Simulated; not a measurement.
This script makes an equation of state with a fit of LaHg, space group Pm-3m with the DFT code, driven from Python.

`run_eos.py`
```python
import dft as az
import numpy as np
from pymatgen.analysis.eos import EOS

vectors0 = np.array([
    [3.864, 0.0, 0.0],
    [0.0, 3.864, 0.0],
    [0.0, 0.0, 3.864],
])
sites = [
    ("La", (0.5, 0.5, 0.5)),
    ("Hg", (0.0, 0.0, 0.0)),
]


def make_crystal(cell):
    crystal = az.Crystal(lattice=az.Lattice.of(cell))
    for symbol, position in sites:
        crystal = crystal.atom(symbol, position)
    return crystal


def main() -> None:
    volumes, energies, pressures = [], [], []
    for scale in np.linspace(0.95, 1.07, 5):
        cell = vectors0 * scale ** (1 / 3)
        calculation = make_crystal(cell).calculation()
        calculation = calculation.functional(az.Functional.R2SCAN)
        calculation = calculation.pseudopotentials("paw")
        calculation = calculation.basis(17 * az.Ha, density_ratio=4).occupations("methfessel_paxton")
        calculation = calculation.mixing("anderson", beta=0.5).eigensolver("davidson", full_accuracy=True)
        calculation = calculation.initial_density(normalization="atom")
        calculation = calculation.scf(tolerance=1e-09, extra_bands=8)
        calculation = calculation.kpoints(8, 8, 8).stress()
        r = calculation.run(threads=1).report
        volumes.append(abs(np.linalg.det(cell)) / len(sites))
        energies.append(r["free_energy_ev"] / len(sites))
        pressures.append(np.trace(r["stress_gpa"]) / 3)
        print(f"V = {volumes[-1]:8.4f} A^3/atom  F = {energies[-1]:.5f} eV/atom  P = {pressures[-1]:8.3f} GPa")

    for form in ["birch_murnaghan"]:
        fit = EOS(eos_name=form).fit(volumes, energies)
        print(f"{form:18s} V0 {fit.v0:8.4f} A^3/atom  B0 {fit.b0_GPa:7.1f} GPa  B1 {fit.b1:5.2f}")


if __name__ == "__main__":
    main()
```

Its results, one of them left out:

| V (Å³/atom) | F less the lowest row shown (meV/atom) |
| --- | --- |
| 27.403 | ? |
| 28.269 | 11.02 |
| 29.134 | 0.57 |
| 30.000 | 0.00 |
| 30.865 | 7.77 |

What is the missing energy at 27.403 Å³ an atom?

A third-order Birch-Murnaghan fit, E = E0 + (9 V0 B0 / 16) [(t - 1)³ B' + (t - 1)² (6 - 4t)] with t = (V0/V)^(2/3), through the 4 rows shown gives V0 = 29.616 Å³, B0 = 56.8 GPa, B' = 4.77 and E0 = -0.86 meV. At V = 27.403 Å³, t = 1.05312, and the fit extrapolates to 33.17 meV. The run gave 33.05 meV, a miss of 0.12 meV.

What to keep in mind:
- These settings explore the input space; cutoff and mesh may be short of convergence.
- The cutoff lies under the one recommended for these potentials.
- The program warned that this SCF threshold is loose for forces or stresses.
- Pressure is positive in compression.
- Spin-orbit coupling, which matters for elements this heavy, is left out.
- The structure is a deposited one; some such entries were measured under pressure or heat, so a shift against it needn't be the functional's error alone.
- Run time: 73 s on 1 thread of Intel(R) Xeon(R) Processor @ 2.30GHz, with other jobs on the host, peak memory 0.73 GiB.
